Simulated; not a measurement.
# WO: energy against volume, part 2 of 2

This session on WO sets out to follow the energy without spin against volume.

DFT r2SCAN+U, scalar-relativistic, plane waves, PAW. The steps go on from the part before.

**7. V/V0 = 1.04, start: no spin polarisation**

Contents of input.yaml:

```yaml
crystal:
  lattice:
    - [2.9529152434, 0.0, 0.0]
    - [0.0, 2.9529152434, 0.0]
    - [0.0, 0.0, 2.9529152434]
  atoms:
    - { symbol: W, position: [0.0, 0.0, 0.0] }
    - { symbol: O, position: [0.5, 0.5, 0.5] }
basis:
  ecutwfc: 500
kpoints:
  mp_grid: { grid: [14, 14, 14] }
hamiltonian:
  xc: r2scan
  hubbard: { sites: [{ species: W, l: d, u_eff: 6.2 }] }
scf:
  occupations: { method: gaussian, width: 0.1 }
output:
  forces: true
  stress: true
  eigenvalues: true
  write_density: true
  write_potential: true
  elf: true
  volumetric_format: npy
```

Launch:

```
$ dft run input.yaml --threads 1 --pin off --max-ram 2560MiB --backend cpu --events-out ev --progress --plain --runs-dir out
```

The log of the run:

```text
Warning: RAYON_NUM_THREADS=1 ignored (pool sized by the plan → 1); use --threads N
W: projections on atomic orbitals take those of the free atom [Kr 4d10 4f14] 5s2 5p6 5d4 6s2, of charge +0.00 (hamiltonian.pseudopotentials.projection_atoms); the dataset's partial waves leave at most 6.5e-5 of an orbital's norm unspanned inside its sphere
O: projections on atomic orbitals take those of the free atom [He] 2s2 2p4, of charge +0.00 (hamiltonian.pseudopotentials.projection_atoms); the dataset's partial waves leave at most 1.9e-8 of an orbital's norm unspanned inside its sphere
Engine: dft, x86_64-unknown-linux-gnu
Pseudopotentials: kind: paw
Pseudopotential: W, paw, valence charge 14, recommended cutoff 500 eV (meta_gga), W.paw
Pseudopotential: O, paw, valence charge 6, recommended cutoff 500 eV (meta_gga), O.paw
Functional definition: r2SCAN
  parameter k0 = 0.174
  parameter k1 = 0.065
  parameter a1 = 4.9479
  exchange = r2scan_x(k0 = k0, k1 = k1, a1 = a1)
  correlation = r2scan_c
Crystal: 2 atoms, lattice volume = 25.749 Å³
Basis set: ecut = 500 eV, 619 PW (Γ), exchange–correlation on 96×96×96 points (64 copies of the dense FFT grid, shifted against one another)
Bands: 14, of which v1, the nominal top of the filled ones, is band 10 counted from 1 (9 counted from 0)
Symmetry: 48 space group operations
Space group: Pm-3m (ITA 221), of the structure as read, at distance tolerance 3.0e-5 Å
k-points: 120 of 2744
Non-local potential: W, projectors of the file, l = 0: 3, l = 1: 2, l = 2: 2, l = 3: 1
Non-local potential: O, projectors of the file, l = 0: 2, l = 1: 2, l = 2: 1
PAW form: soft (Blöchl's): semilocal exchange-correlation on the pseudo side does not see the compensation charge
PAW frozen core: W, regenerated for the run's functional (the file was generated under x = pbe(κ = 0.804, μ = 0.2195149727645171), c = pbe(β = 0.06672455060314922))
PAW frozen core: O, regenerated for the run's functional (the file was generated under x = pbe(κ = 0.804, μ = 0.2195149727645171), c = pbe(β = 0.06672455060314922))
PAW one-centre angular grid: W, 590 points (default); XC on 160 Gauss nodes
PAW one-centre angular grid: O, 302 points (default); XC on 160 Gauss nodes
Initial density: superposition of atomic densities (chi_scale 0.1, normalization cell, long waves kept (reshape's long-wave potential 0.00 eV rms))
Initial wavefunctions: pseudopotential atomic-orbital guess
Functional: x = r2scan, c = r2scan; τ floored in thin density (d = 2e-4 eV/Å³)
iter 1 solved again at ethr=1.72e-3 eV; its pass at ethr=3.10e-3 eV (dr2=3.44e-1 eV) is discarded
SCF iter   1: F=—  HF=-10953.991979 eV  |F-HF|=—  |Δ(HF+E_count)|=         —  Δρ=5.45e-2  dr2=3.45e-1  dr2_τ=2.95e-2  ethr=1.72e-3  ⟨swp⟩=1.0  Hψ=10885  notcnv=0
preconditioner: auto → none  [metal: Δε(μ)=0.010 eV  Ē_g=9.216 eV  σ=0.100 eV  W_gap=0.06  n_scr=6 (ndim 8)  ℏωp=25.3 eV  f_vac=0.000  D(μ)=1.78/eV (n_scr^D=18)  sad-step TF]
SCF iter   2: F=—  HF=-10954.782955 eV  |F-HF|=—  |Δ(HF+E_count)|=   7.91e-1  Δρ=4.63e-2  dr2=2.23e-1  dr2_τ=2.57e-2  ethr=1.72e-3  ⟨swp⟩=2.0  Hψ=2755  notcnv=0
SCF iter   3: F=—  HF=-10955.711642 eV  |F-HF|=—  |Δ(HF+E_count)|=   9.29e-1  Δρ=4.42e-2  dr2=1.55e-1  dr2_τ=1.86e-2  ethr=1.12e-3  ⟨swp⟩=2.5  Hψ=3597  notcnv=0  defer=5
SCF iter   4: F=—  HF=-10956.735272 eV  |F-HF|=—  |Δ(HF+E_count)|=    1.02e0  Δρ=3.18e-2  dr2=1.25e-1  dr2_τ=1.16e-2  ethr=7.77e-4  ⟨swp⟩=2.1  Hψ=2998  notcnv=0  defer=5
SCF iter   5: F=—  HF=-10957.080927 eV  |F-HF|=—  |Δ(HF+E_count)|=   3.46e-1  Δρ=6.86e-3  dr2=1.24e-2  dr2_τ=5.51e-4  ethr=6.25e-4  ⟨swp⟩=2.0  Hψ=3355  notcnv=0  defer=6
SCF iter   6: F=—  HF=-10956.954983 eV  |F-HF|=—  |Δ(HF+E_count)|=   1.26e-1  Δρ=2.32e-2  dr2=8.09e-2  dr2_τ=7.53e-3  ethr=6.22e-5  ⟨swp⟩=2.1  Hψ=3965  notcnv=0  defer=4
SCF iter   7: F=—  HF=-10957.091748 eV  |F-HF|=—  |Δ(HF+E_count)|=   1.37e-1  Δρ=2.67e-3  dr2=1.55e-3  dr2_τ=1.09e-4  ethr=6.22e-5  ⟨swp⟩=2.0  Hψ=3542  notcnv=0  defer=1
SCF iter   8: F=—  HF=-10957.091853 eV  |F-HF|=—  |Δ(HF+E_count)|=   1.04e-4  Δρ=7.13e-4  dr2=4.58e-5  dr2_τ=6.14e-6  ethr=7.77e-6  ⟨swp⟩=2.0  Hψ=2416  notcnv=0
SCF iter   9: F=—  HF=-10957.092025 eV  |F-HF|=—  |Δ(HF+E_count)|=   1.72e-4  Δρ=1.45e-4  dr2=2.74e-6  dr2_τ=6.35e-7  ethr=2.29e-7  ⟨swp⟩=2.0  Hψ=2391  notcnv=0
SCF iter  10: F=—  HF=-10957.092029 eV  |F-HF|=—  |Δ(HF+E_count)|=   4.27e-6  Δρ=7.38e-5  dr2=7.22e-7  dr2_τ=3.27e-8  ethr=1.37e-8  ⟨swp⟩=1.1  Hψ=1694  notcnv=0
SCF iter  11: F=-10957.092031 eV  HF=-10957.092031 eV  |F-HF|=2.33e-8  |Δ(HF+E_count)|=   1.49e-6  Δρ=1.01e-5  dr2=1.01e-8  dr2_τ=7.02e-10  ethr=5.00e-10  ⟨swp⟩=6.9  Hψ=10178  notcnv=0
SCF 1 converged in 11 iterations: F = -10957.092031 eV  dr2 = 1.01e-8
SCF converged after 11 iterations
Free energy (F): -10957.092031 eV
Harris-Foulkes:  -10957.092031 eV  (|F-HF|=2.33e-8)
Internal energy: -10957.089746 eV  (E = F + TS)
E sigma→0 (E₀):  -10957.090888 eV
Entropy (-TS):   -0.002285 eV (-1.143 meV/atom)
Fermi energy:    17.132274 eV
--- Per-component energies (eV) ---
  E_band       = -148.040975
  E_kinetic    = 624.756907
  E_local      = -953.899517  (includes V_loc(G=0)·N_el)
  E_nonlocal   = 52.474258
  E_hartree    = 324.344387
  E_xc         = -319.510503
  E_vxc        = -360.014029  (∫ρ·V_xc dr)
  E_hubbard    = 2.631520  (on-site DFT+U / exact-exchange correction)
  E_vhub       = -8.489767  (the Hubbard potential's part of the band-sum identity)
  E_paw        = -8753.821638  (= ΣΔE_a)
  E_vpaw       = -170.851480  (= ΣTr[D̂ρ^β])
  E_aug_tail   = 0.000977  (compensation charges beyond the density's cutoff)
  E_vtau       = 19.292081  (kinetic-family band-sum trace: ∫τ·v_τ [+ j·A + Jᵃ·Aᵃ] dr)
  E_ewald      = -1933.446247
  E_core_change = -0.619890  (= ΣΔE_core)
  E_smearing   = -0.002285  (= −TS)
  E_closure    = 0.000000  (closes the sum)
  Σ components = -10957.092031   (vs F -10957.092031, Δ=0.00e0)
--- Forces (eV/Å), atoms counted from 1 ---
  atom   1  W      0.00000000     0.00000000     0.00000000
  atom   2  O      0.00000000    -0.00000000    -0.00000000
  max |Σ_I F_I| component: 1.35e-29 eV/Å
--- Stress (GPa, compression-positive) ---
       -6.830735      -0.000000       0.000000
        0.000000      -6.830735       0.000000
       -0.000000       0.000000      -6.830735
  P = ⅓ Tr σ = -6.8307 GPa (-68.307 kbar)
--- Band table (eV; the first three rows and the last of 120) ---
  k-point 0: bands = ["-60.0489", "-23.4032", "-23.4032", "-23.4032", "-4.2259", "9.7981", "9.7981", "12.8779", "12.8779", "12.8779", "14.2766", "21.4163", "21.4163", "21.4163"]
  k-point 1: bands = ["-60.0477", "-23.4298", "-23.4012", "-23.4012", "-4.1878", "9.7997", "9.8283", "12.5192", "12.8644", "12.8644", "14.8345", "21.3900", "21.3900", "21.4303"]
  k-point 2: bands = ["-60.0456", "-23.5027", "-23.3958", "-23.3958", "-4.0796", "9.5974", "9.9145", "12.3482", "12.8248", "12.8248", "15.8037", "21.3235", "21.3235", "21.4700"]
  k-point 119: bands = ["-59.9759", "-23.7654", "-23.7654", "-23.7654", "-2.7709", "10.1564", "10.1564", "10.1564", "17.7338", "17.7338", "20.9174", "20.9174", "20.9174", "23.2243"]
Occupation matrices written to <dir>
```

It took 11 s on 1 thread of Oxide Virtual Turin-like (Zen 5), shared host; peak memory 0.48 GiB.

Density in a lattice plane of the grid's cell (edges 2.95 and 2.95 Å, at 0.000 of the third edge), which holds W.

Ten even steps from '0' (0.11 e/Å³) to '9' (5.51 e/Å³):
```
789987431100000113478998
999875321000000012357899
998653210000000001235689
876432100000000000123467
544211000000000000011244
322110000000000000001122
111000000000000000000011
000000000000000000000000
000000000000000000000000
000000000000000000000000
000000000000000000000000
000000000000000000000000
111000000000000000000011
322110000000000000001122
544211000000000000011244
876432100000000000123467
998653210000000001235689
999875321000000012357899
789987431100000113478998
678997531100000113579987
```
Columns run along the first of these edges and rows up along the second, over one cell in 24 and 20 even steps from the bottom left corner. Atoms in the plane (fractional): W at (0.00, 0.00).

ELF in the same plane.

Ten even steps from '0' (0.00) to '9' (0.88):
```
124689998765556789998642
455778877655555677887755
877776554444444445567777
998754222223332222245789
998742111111111111124789
998642100011111000124689
887532100000000000123578
776532110000000001123567
665432110000000001123456
555432110000000001123455
665432110000000001123456
776532110000000001123567
887532100000000000123578
998642100011111000124689
998742111111111111124789
998754222223332222245789
877776554444444445567777
455778877655555677887755
124689998765556789998642
002689999876567899998620
```
Columns run along the first of these edges and rows up along the second, over one cell in 24 and 20 even steps from the bottom left corner. Atoms in the plane (fractional): W at (0.00, 0.00).

Both are smooth fields of the valence electrons: close to the nuclei they are not physical.

The highest ELF values outside the cores: 0.82 in the shell around O, 0.6 Å from O.

Read-out: -5478.5454 eV/atom at zero smearing, pressure -6.83 GPa and no gap on the mesh. The log warns that the count of filled bands differs between k-points.

**8. V/V0 = 1.1, start: no spin polarisation**

Changes to input.yaml since step 7:

```diff
@@ -2,5 +2,5 @@
   lattice:
-    - [2.9529152434, 0.0, 0.0]
-    - [0.0, 2.9529152434, 0.0]
-    - [0.0, 0.0, 2.9529152434]
+    - [3.0086437306, 0.0, 0.0]
+    - [0.0, 3.0086437306, 0.0]
+    - [0.0, 0.0, 3.0086437306]
   atoms:
@@ -21,5 +21 @@
   eigenvalues: true
-  write_density: true
-  write_potential: true
-  elf: true
-  volumetric_format: npy
```

Launch:

```
$ dft run input.yaml --threads 1 --pin off --max-ram 2560MiB --backend cpu --events-out ev --progress --plain --runs-dir out
```

The log of the run, shortened:

```text
Warning: RAYON_NUM_THREADS=1 ignored (pool sized by the plan → 1); use --threads N
W: projections on atomic orbitals take those of the free atom [Kr 4d10 4f14] 5s2 5p6 5d4 6s2, of charge +0.00 (hamiltonian.pseudopotentials.projection_atoms); the dataset's partial waves leave at most 6.5e-5 of an orbital's norm unspanned inside its sphere
O: projections on atomic orbitals take those of the free atom [He] 2s2 2p4, of charge +0.00 (hamiltonian.pseudopotentials.projection_atoms); the dataset's partial waves leave at most 1.9e-8 of an orbital's norm unspanned inside its sphere
[...]
[... 4 set-up lines as earlier in the session ...]
[...]
Crystal: 2 atoms, lattice volume = 27.234 Å³
[...]
SCF iter  10: F=-10956.990932 eV  HF=-10956.990932 eV  |F-HF|=3.73e-9  |Δ(HF+E_count)|=   7.55e-8  Δρ=5.69e-6  dr2=8.26e-9  dr2_τ=3.58e-10  ethr=5.00e-10  ⟨swp⟩=5.8  Hψ=7388  notcnv=0
[...]
SCF converged after 10 iterations
Free energy (F): -10956.990932 eV
[...]
E sigma→0 (E₀):  -10956.989526 eV
Entropy (-TS):   -0.002812 eV (-1.406 meV/atom)
Fermi energy:    15.682883 eV
[...]
--- Forces (eV/Å), atoms counted from 1 ---
  atom   1  W     -0.00000000     0.00000000    -0.00000000
  atom   2  O      0.00000000     0.00000000     0.00000000
[...]
--- Stress (GPa, compression-positive) ---
      -14.520096      -0.000000       0.000000
        0.000000     -14.520096      -0.000000
        0.000000      -0.000000     -14.520096
  P = ⅓ Tr σ = -14.5201 GPa (-145.201 kbar)
--- Band table (eV; the first three rows and the last of 120) ---
  k-point 0: bands = ["-61.2503", "-24.6222", "-24.6222", "-24.6222", "-4.9156", "8.8755", "8.8755", "11.9865", "11.9865", "11.9865", "12.9194", "20.1327", "20.1327", "20.1327"]
[...]
Occupation matrices written to <dir>
```

It took 13 s on 1 thread of Oxide Virtual Turin-like (Zen 5), shared host; peak memory 0.48 GiB.

This run gives -5478.4948 eV/atom at zero smearing, pressure -14.52 GPa and no gap on the mesh. The log warns that the count of filled bands differs between k-points.

**9. V/V0 = 1.18, start: no spin polarisation**

Changes to input.yaml since step 8:

```diff
@@ -2,5 +2,5 @@
   lattice:
-    - [3.0086437306, 0.0, 0.0]
-    - [0.0, 3.0086437306, 0.0]
-    - [0.0, 0.0, 3.0086437306]
+    - [3.0798805351, 0.0, 0.0]
+    - [0.0, 3.0798805351, 0.0]
+    - [0.0, 0.0, 3.0798805351]
   atoms:
```

Launch:

```
$ dft run input.yaml --threads 1 --pin off --max-ram 2560MiB --backend cpu --events-out ev --progress --plain --runs-dir out
```

The log of the run, shortened:

```text
Warning: RAYON_NUM_THREADS=1 ignored (pool sized by the plan → 1); use --threads N
W: projections on atomic orbitals take those of the free atom [Kr 4d10 4f14] 5s2 5p6 5d4 6s2, of charge +0.00 (hamiltonian.pseudopotentials.projection_atoms); the dataset's partial waves leave at most 6.5e-5 of an orbital's norm unspanned inside its sphere
O: projections on atomic orbitals take those of the free atom [He] 2s2 2p4, of charge +0.00 (hamiltonian.pseudopotentials.projection_atoms); the dataset's partial waves leave at most 1.9e-8 of an orbital's norm unspanned inside its sphere
[...]
[... 4 set-up lines as earlier in the session ...]
[...]
Crystal: 2 atoms, lattice volume = 29.215 Å³
[...]
SCF iter  10: F=-10956.766490 eV  HF=-10956.766490 eV  |F-HF|=2.31e-10  |Δ(HF+E_count)|=   1.14e-7  Δρ=2.92e-6  dr2=1.88e-9  dr2_τ=8.56e-10  ethr=5.00e-10  ⟨swp⟩=5.5  Hψ=7412  notcnv=0
[...]
SCF converged after 10 iterations
Free energy (F): -10956.766490 eV
[...]
E sigma→0 (E₀):  -10956.764836 eV
Entropy (-TS):   -0.003309 eV (-1.655 meV/atom)
Fermi energy:    13.964281 eV
[...]
--- Forces (eV/Å), atoms counted from 1 ---
  atom   1  W     -0.00000000     0.00000000    -0.00000000
  atom   2  O      0.00000000    -0.00000000    -0.00000000
[...]
--- Stress (GPa, compression-positive) ---
      -21.231681       0.000000       0.000000
        0.000000     -21.231681       0.000000
        0.000000       0.000000     -21.231681
  P = ⅓ Tr σ = -21.2317 GPa (-212.317 kbar)
--- Band table (eV; the first three rows and the last of 120) ---
  k-point 0: bands = ["-62.6644", "-26.0550", "-26.0550", "-26.0550", "-5.7489", "7.7724", "7.7724", "10.9270", "10.9270", "10.9270", "11.3528", "18.6223", "18.6223", "18.6223"]
[...]
Occupation matrices written to <dir>
```

It took 7.9 s on 1 thread of Oxide Virtual Turin-like (Zen 5), shared host; peak memory 0.48 GiB.

Read-out: -5478.3824 eV/atom at zero smearing, pressure -21.23 GPa and no gap on the mesh. The log warns that the count of filled bands differs between k-points.

**10. Summary: the volume**

The cell is scaled evenly at fixed fractional positions; V0 is the volume of the base cell. Start: no spin polarisation.

```
V/V0  energy above the lowest (meV/atom)  pressure (GPa)
0.80                                 388            59.7
0.86                                 174            34.5
0.92                                52.9            18.0
0.96                                12.6             8.3
1.00                                0.00             0.0
1.04                                11.0            -6.8
1.10                                61.7           -14.5
1.18                                 174           -21.2
```

**11. Outcome**

This closing draws on all 2 parts.

| quantity | value |
| --- | --- |
| lowest point, start “no spin polarisation” | V/V0 = 1.00 |

What this shows: For the start “no spin polarisation” the lowest point lies at V/V0 = 1.00. The pressure passes through zero near V/V0 = 1.000, about 12.38 Å³/atom. Spin-orbit coupling is left out for W. Spin polarisation is off in the runs that give these values; a magnetic solution could lie lower.
